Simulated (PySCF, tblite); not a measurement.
# C6H10GeO2: geometry, infrared bands and NMR shifts

What infrared bands and NMR shifts should C6H10GeO2 (`O=[C]([GeH3])[C@H]1CC=CCO1`) show?

Programs: tblite 0.8.0 and PySCF 2.14.0, with density-fitted response routines of our own. Each step states its level of theory. These are calculated values for one molecule in the gas phase, unless marked as measured. Atoms count from 0, in the outputs and in this text.

### 1 The starting structure

19 atoms, charge 0, multiplicity 1; geometry from: force field or distance geometry start.

Bonds of the start (Å): O0–C1 1.23, C1–Ge2 1.96, C1–C3 1.46, C3–C4 1.50, C4–C5 1.50, C5–C6 1.33, C6–C7 1.50, C7–O8 1.39, O8–C3 1.39, Ge2–H9 1.54, Ge2–H10 1.54, Ge2–H11 1.55, C3–H12 1.12, C4–H13 1.11, C4–H14 1.11, C5–H15 1.10, C6–H16 1.09, C7–H17 1.13, C7–H18 1.13.

### 2 Relaxing the molecule with GFN2-xTB

What the job is given:

```
{"job": {"kind": "relax", "xc": "GFN2-xTB", "basis": "xTB"}, "charge": 0, "multiplicity": 1}
O      1.615300     2.165500    -0.359100
C      1.465200     0.994100    -0.020800
Ge     3.026500    -0.043600     0.534200
C      0.107300     0.448900    -0.044100
C     -0.557500     0.527400    -1.390900
C     -2.016700     0.354900    -1.111600
C     -2.343900    -0.486200    -0.138800
C     -1.312700    -1.239900     0.654900
O     -0.007800    -0.873000     0.356700
H      2.610600    -1.380100     1.179400
H      3.995000    -0.199200    -0.656100
H      3.724600     0.817600     1.611600
H     -0.532000     1.051800     0.655100
H     -0.315200     1.451600    -1.952600
H     -0.251500    -0.391900    -1.940400
H     -2.786800     0.905200    -1.665600
H     -3.381600    -0.675500     0.148400
H     -1.475000    -2.325100     0.401800
H     -1.573900    -1.093300     1.745600
```

Started as:

```
$ OMP_NUM_THREADS=1 python probes_run.py task.json out
```

The driver reads the jobs from task.json and runs them one after another.

Log:

```text
step      E/eV     max force
  0    -760.10328    1.910
  1    -760.26334    1.967
  2    -760.32266    0.779
  3    -760.35627    0.406
  4    -760.38602    0.371
  5    -760.40181    0.383
  6    -760.41948    0.275
  7    -760.42850    0.271
  8    -760.43769    0.285
  9    -760.45384    0.413
 10    -760.47116    0.416
 11    -760.48642    0.287
 12    -760.50000    0.259
 13    -760.51302    0.324
 14    -760.52617    0.354
 15    -760.53963    0.334
 16    -760.55140    0.219
 17    -760.56123    0.305
 18    -760.57044    0.289
 19    -760.57893    0.249
 20    -760.58624    0.189
 21    -760.59287    0.225
 22    -760.59940    0.234
 23    -760.60590    0.239
 24    -760.61225    0.247
 25    -760.61867    0.202
 26    -760.62570    0.237
 27    -760.63303    0.212
 28    -760.63945    0.173
 29    -760.64451    0.148
 30    -760.64867    0.134
 31    -760.65264    0.211
 32    -760.65655    0.214
 33    -760.65998    0.189
 34    -760.66326    0.155
 35    -760.66641    0.126
 36    -760.66900    0.107
 37    -760.67025    0.086
 38    -760.67147    0.076
 39    -760.67256    0.075
 40    -760.67361    0.079
 41    -760.67436    0.053
 42    -760.67500    0.053
 43    -760.67576    0.061
 44    -760.67678    0.083
 45    -760.67797    0.104
 46    -760.67920    0.106
 47    -760.68049    0.097
 48    -760.68193    0.101
 49    -760.68342    0.088
 50    -760.68470    0.082
 51    -760.68580    0.073
 52    -760.68693    0.087
 53    -760.68810    0.100
 54    -760.68902    0.070
 55    -760.68961    0.047
 56    -760.68996    0.045
 57    -760.69019    0.038
 58    -760.69039    0.033
 59    -760.69055    0.028
 60    -760.69068    0.029
 61    -760.69086    0.037
 62    -760.69112    0.032
 63    -760.69143    0.041
 64    -760.69177    0.046
 65    -760.69214    0.044
 66    -760.69256    0.053
 67    -760.69297    0.055
 68    -760.69334    0.040
 69    -760.69367    0.041
 70    -760.69400    0.036
 71    -760.69429    0.037
 72    -760.69450    0.035
 73    -760.69464    0.023
 74    -760.69476    0.024
 75    -760.69489    0.024
 76    -760.69502    0.025
 77    -760.69514    0.022
 78    -760.69522    0.023
 79    -760.69530    0.023
 80    -760.69542    0.023
 81    -760.69560    0.035
 82    -760.69586    0.047
 83    -760.69614    0.041
 84    -760.69641    0.049
 85    -760.69674    0.056
 86    -760.69726    0.053
 87    -760.69821    0.095
 88    -760.69959    0.127
 89    -760.70126    0.150
 90    -760.70292    0.131
 91    -760.70441    0.094
 92    -760.70561    0.109
 93    -760.70680    0.130
 94    -760.70792    0.104
 95    -760.70925    0.098
 96    -760.71085    0.099
 97    -760.71336    0.154
 98    -760.71800    0.194
 99    -760.72116    0.316
100    -760.72185    0.210
101    -760.71809    0.246
102    -760.72661    0.136
103    -760.72740    0.161
104    -760.72902    0.089
105    -760.73031    0.097
106    -760.73197    0.104
107    -760.73526    0.099
108    -760.73720    0.090
109    -760.74032    0.163
110    -760.74246    0.105
111    -760.74434    0.217
112    -760.74481    0.137
113    -760.74809    0.094
114    -760.74986    0.070
115    -760.75209    0.083
116    -760.75359    0.094
117    -760.75555    0.148
118    -760.75800    0.107
119    -760.76228    0.121
120    -760.76321    0.204
121    -760.76678    0.170
122    -760.76991    0.105
123    -760.77314    0.130
124    -760.77477    0.111
125    -760.77648    0.088
126    -760.78000    0.104
127    -760.78210    0.126
128    -760.78465    0.089
129    -760.78637    0.105
130    -760.78820    0.124
131    -760.79027    0.171
132    -760.79267    0.186
133    -760.79550    0.133
134    -760.79862    0.122
135    -760.80205    0.122
136    -760.80584    0.183
137    -760.80999    0.234
138    -760.81364    0.243
139    -760.81832    0.169
140    -760.82322    0.119
141    -760.82733    0.200
142    -760.82931    0.089
143    -760.83057    0.154
144    -760.83167    0.082
145    -760.83298    0.072
146    -760.83425    0.057
147    -760.83485    0.045
148    -760.83545    0.045
149    -760.83585    0.044
150    -760.83614    0.032
151    -760.83629    0.021
152    -760.83638    0.020
153    -760.83645    0.018
154    -760.83650    0.018
155    -760.83655    0.018
156    -760.83659    0.018
157    -760.83662    0.014
158    -760.83663    0.008
```

Relaxation path: (not every step is listed)

```csv
step,energy from step 0 (eV),largest force (eV/Å)
0,0.0000,1.9104
1,-0.1601,1.9671
2,-0.2194,0.7790
3,-0.2530,0.4056
4,-0.2827,0.3710
5,-0.2985,0.3829
6,-0.3162,0.2751
7,-0.3252,0.2711
8,-0.3344,0.2854
22,-0.4961,0.2344
36,-0.5657,0.1074
50,-0.5814,0.0824
64,-0.5885,0.0457
78,-0.5919,0.0233
92,-0.6023,0.1092
106,-0.6287,0.1041
120,-0.6599,0.2043
134,-0.6953,0.1223
148,-0.7322,0.0453
153,-0.7332,0.0177
154,-0.7332,0.0181
155,-0.7333,0.0178
156,-0.7333,0.0181
157,-0.7333,0.0145
158,-0.7333,0.0081
```

Close pairs (by a distance rule), those that changed most:

```csv
bond,before (Å),after (Å),change (Å)
Ge2–H11,1.546,1.489,-0.057
Ge2–H9,1.541,1.493,-0.048
C1–C3,1.463,1.508,+0.044
Ge2–H10,1.542,1.500,-0.042
C1–Ge2,1.955,1.991,+0.036
C7–H17,1.126,1.094,-0.033
C3–C4,1.504,1.534,+0.030
O0–C1,1.228,1.201,-0.027
```

The next job starts from the end point, and lists it.

### 3 Harmonic vibrations with GFN2-xTB

What the job is given:

```
{"job": {"kind": "ir", "xc": "GFN2-xTB", "basis": "xTB"}, "charge": 0, "multiplicity": 1}
O      1.861816     2.334333    -0.413164
C      1.488192     1.239569    -0.088803
Ge     2.674241    -0.325624     0.240417
C      0.040202     0.852809     0.077297
C     -0.593119     0.689285    -1.310168
C     -1.863434    -0.094632    -1.194092
C     -2.133275    -0.826143    -0.125728
C     -1.187810    -0.921494     1.033646
O      0.085167    -0.381202     0.757902
H      2.301213    -1.486900    -0.620378
H      4.074905     0.079856    -0.112081
H      2.667114    -0.770611     1.661097
H     -0.517903     1.601588     0.658589
H     -0.774535     1.670469    -1.751059
H      0.109034     0.153200    -1.959612
H     -2.545154    -0.043073    -2.029940
H     -3.051541    -1.384151    -0.028117
H     -1.015826    -1.967051     1.303865
H     -1.629092    -0.410977     1.908032
```

Log:

```text
mode    cm-1     km/mol
  1      39.4      1.14
  2      93.6      3.00
  3     135.5      5.33
  4     156.7      0.99
  5     183.4      1.69
  6     223.7      3.60
  7     305.1     18.98
  8     362.0      0.18
  9     375.3     30.24
 10     412.5      8.55
 11     443.4      5.64
 12     501.2     17.70
 13     552.9     52.39
 14     594.4     34.83
 15     641.9     29.50
 16     688.4     35.93
 17     744.4    378.07
 18     808.0     14.69
 19     845.4    103.62
 20     865.7     97.08
 21     896.7      8.12
 22     908.5      1.09
 23     953.2      3.69
 24     982.6      6.22
 25    1003.2     15.01
 26    1018.0      9.00
 27    1064.5     51.12
 28    1090.3     11.83
 29    1106.8     51.84
 30    1143.1      5.22
 31    1184.7     15.10
 32    1199.3      4.10
 33    1228.3      6.13
 34    1284.2      9.66
 35    1303.6      5.93
 36    1312.0     13.38
 37    1335.1      7.80
 38    1446.2      2.13
 39    1448.4      5.52
 40    1725.2     10.22
 41    1762.8    253.53
 42    1980.9    132.72
 43    2061.9    455.57
 44    2097.6    382.58
 45    2818.7     54.28
 46    2863.9     46.46
 47    2921.8     33.59
 48    2961.3     16.80
 49    2992.5     17.64
 50    3075.7     22.00
 51    3095.5     51.61
```

The strongest bands and the atoms that carry them (share of the mass-weighted mode):

| cm⁻¹ | km/mol | atoms |
| --- | --- | --- |
| 744 | 378.1 | H9 32 %, H11 29 %, H10 28 % |
| 845 | 103.6 | H9 49 %, H11 30 %, H10 16 % |
| 866 | 97.1 | H10 48 %, H11 32 %, H9 17 % |
| 1763 | 253.5 | C1 60 %, O0 39 % |
| 1981 | 132.7 | H10 57 %, H9 27 %, H11 15 % |
| 2062 | 455.6 | H9 52 %, H10 39 % |
| 2098 | 382.6 | H11 77 %, H9 19 % |
| 2819 | 54.3 | H18 93 % |

### 4 Shielding tensors: PBE0/pcSseg-1

Same as in step 3 but for these lines:

```diff
@@ -1,2 +1,2 @@
-{"job": {"kind": "ir", "xc": "GFN2-xTB", "basis": "xTB"}, "charge": 0, "multiplicity": 1}
+{"job": {"kind": "nmr", "xc": "PBE0", "basis": "pcSseg-1"}, "charge": 0, "multiplicity": 1}
 O      1.861816     2.334333    -0.413164
```

Level: GIAO PBE0/pcSseg-1 NMR shielding, non-relativistic, gas phase.

Log:

```text
coarse grid: 73576 points
cycle   1  E = -2460.9003586619  dE =  7.940e-01  |g| = 1.202e+00  |ddm| = 4.123e+00
cycle   2  E = -2460.4285775883  dE =  4.718e-01  |g| = 1.947e+00  |ddm| = 2.356e+00
cycle   3  E = -2461.0532781877  dE = -6.247e-01  |g| = 4.261e-01  |ddm| = 1.928e+00
cycle   4  E = -2461.0843466136  dE = -3.107e-02  |g| = 1.104e-01  |ddm| = 3.680e-01
cycle   5  E = -2461.0859684764  dE = -1.622e-03  |g| = 3.899e-02  |ddm| = 1.058e-01
cycle   6  E = -2461.0862132965  dE = -2.448e-04  |g| = 1.022e-02  |ddm| = 3.471e-02
cycle   7  E = -2461.0862304229  dE = -1.713e-05  |g| = 2.099e-03  |ddm| = 9.949e-03
cycle   8  E = -2461.0862311865  dE = -7.637e-07  |g| = 9.007e-04  |ddm| = 2.537e-03
final grid: 156424 points
cycle   9  E = -2461.0863331052  dE =  2.986e-07  |g| = 1.633e-03  |ddm| = 3.457e-03
cycle  10  E = -2461.0863315988  dE =  1.506e-06  |g| = 3.085e-03  |ddm| = 3.606e-03
cycle  11  E = -2461.0863337079  dE = -2.109e-06  |g| = 2.446e-04  |ddm| = 2.390e-03
cycle  12  E = -2461.0863337205  dE = -1.255e-08  |g| = 4.025e-05  |ddm| = 2.200e-04
cycle  13  E = -2461.0863337208  dE = -3.429e-10  |g| = 7.327e-06  |ddm| = 3.598e-05
converged SCF energy = -2461.0863337208

GIAO shielding tensors (ppm)
atom      isotropic    diamagn.    paramagn.     s11        s22        s33       span
  0 O     -465.360     397.855    -863.214  -1286.429   -454.036    344.386   1630.815
  1 C      -59.609     252.036    -311.645   -141.058    -99.784     62.015    203.074
  2 Ge    1626.485    2754.979   -1128.494   1519.248   1670.768   1689.440    170.192
  3 C      104.144     248.039    -143.895     90.973    104.137    117.323     26.350
  4 C      158.876     249.446     -90.570    147.053    156.974    172.601     25.548
  5 C       55.075     253.551    -198.476    -57.023     55.689    166.559    223.582
  6 C       52.749     257.855    -205.107    -62.206     61.338    159.115    221.321
  7 C      118.856     240.169    -121.313     95.488    107.274    153.808     58.320
  8 O      290.001     401.971    -111.971    256.108    260.418    353.476     97.368
  9 H       27.477      29.384      -1.907     20.383     25.083     36.965     16.582
 10 H       28.527      28.661      -0.134     22.040     23.019     40.523     18.483
 11 H       27.527      29.232      -1.705     20.039     24.729     37.813     17.774
 12 H       28.034      31.906      -3.872     24.095     27.138     32.868      8.773
 13 H       29.853      30.758      -0.905     24.891     28.166     36.502     11.611
 14 H       29.493      31.135      -1.642     26.117     29.140     33.221      7.104
 15 H       25.440      29.511      -4.070     23.310     26.227     26.783      3.473
 16 H       25.746      29.258      -3.512     24.555     25.661     27.024      2.469
 17 H       27.038      28.795      -1.757     22.339     26.309     32.468     10.130
 18 H       27.067      28.514      -1.447     22.525     25.859     32.815     10.290
```

Run time: 93 s. Hardware: 1 thread of Intel Xeon at 2.70GHz, shared host; peak memory 0.96 GiB.

The references, computed at this level on geometries of the same kind, shield at (ppm): 1H TMS 31.72, 13C TMS 186.9, 17O H2O 336.1, 73Ge GeMe4 1331. Their shielding less the atom's gives the shift. The references are single molecules in the gas phase, so shifts against H2O, NH3, PH3, H3PO4 or CFCl3 are not on the usual liquid scales and can be off by tens of ppm. Atoms listed in one row are averaged.

| atoms | environment | σ (ppm) | δ (ppm) |
| --- | --- | --- | --- |
| C1 | carbonyl carbon | -59.6 | 246.5 |
| C6 | alkene CH | 52.7 | 134.2 |
| C5 | alkene CH | 55.1 | 131.9 |
| C3 | sp3 CH bonded to O, α to a carbonyl | 104.1 | 82.8 |
| C7 | allylic sp3 CH2 bonded to O | 118.9 | 68.1 |
| C4 | allylic sp3 CH2 | 158.9 | 28.0 |
| H15 | hydrogen on an alkene CH | 25.44 | 6.28 |
| H16 | hydrogen on an alkene CH | 25.75 | 5.97 |
| H17 | hydrogen on an allylic sp3 CH2 bonded to O | 27.04 | 4.68 |
| H18 | hydrogen on an allylic sp3 CH2 bonded to O | 27.07 | 4.65 |
| H9, H10, H11 | hydrogen on a germanium bonded to C | 27.84 | 3.87 |
| H12 | hydrogen on an sp3 CH bonded to O, α to a carbonyl | 28.03 | 3.68 |
| H14 | hydrogen on an allylic sp3 CH2 | 29.49 | 2.22 |
| H13 | hydrogen on an allylic sp3 CH2 | 29.85 | 1.86 |
| O0 | carbonyl oxygen | -465.4 | 801.4 |
| O8 | ether oxygen | 290.0 | 46.1 |
| Ge2 | germanium bonded to C, 3 H | 1626 | -296 |

Charges from the same density, by scheme (e):

```
atoms  Mulliken    IAO  Hirshfeld  ESP fit
   O0     -0.33  -0.37      -0.22    -0.44
   C1      0.01   0.19       0.09     0.38
  Ge2      0.28   0.41       0.26     0.22
   C3      0.07   0.03       0.03    -0.02
   C4     -0.11  -0.28      -0.07     0.04
   C5     -0.15  -0.15      -0.05    -0.28
   C6     -0.23  -0.18      -0.06    -0.16
   C7      0.18  -0.06       0.01     0.09
   O8     -0.56  -0.39      -0.11    -0.31
```

Mayer bond orders: O0–C1 1.98, C1–Ge2 0.80, C1–C3 0.89, C3–C4 0.99, C4–C5 1.04, C5–C6 1.92, C6–C7 1.03, C7–O8 0.91, O8–C3 0.87.

Ring of atoms C3, C4, C5, C6, C7, O8: NICS(0) -0.9, NICS(1) -1.6, NICS(1)zz 1.5 ppm (means of both faces).

### 5 What came out

| quantity | value |
| --- | --- |
| strongest single infrared mode (GFN2-xTB) | 2062 cm⁻¹, 456 km/mol |
| zero-point energy (GFN2-xTB) | 87.5 kcal/mol |
| 13C shifts against TMS (PBE0/pcSseg-1) | 246.5, 134.2, 131.9, 82.8, 68.1, 28.0 ppm |
| 1H shifts against TMS (PBE0/pcSseg-1, means over atoms taken as alike) | 6.28, 5.97, 4.68, 4.65, 3.87, 3.68, 2.22, 1.86 ppm |
| 17O shifts against H2O (PBE0/pcSseg-1) | 801.4, 46.1 ppm |
| 73Ge shifts against GeMe4 (PBE0/pcSseg-1) | -296 ppm |

**Reading.** Over 158 steps the energy fell by 0.733 eV; of the close pairs, Ge2–H11 changed most, 1.546 to 1.489 Å. All 51 modes are real, so the xTB geometry is a minimum. The strongest single mode, at 2062 cm⁻¹, moves mainly H9 and H10. Unscaled tight-binding wavenumbers are off by several per cent, some by more. Its intensities can rank the bands wrongly. At PBE0/pcSseg-1: The largest span, 1631 ppm, is at O0, where the paramagnetic term is -863 ppm. Spin-orbit coupling is left out, which matters for shieldings and couplings at and beside the heavy atoms.
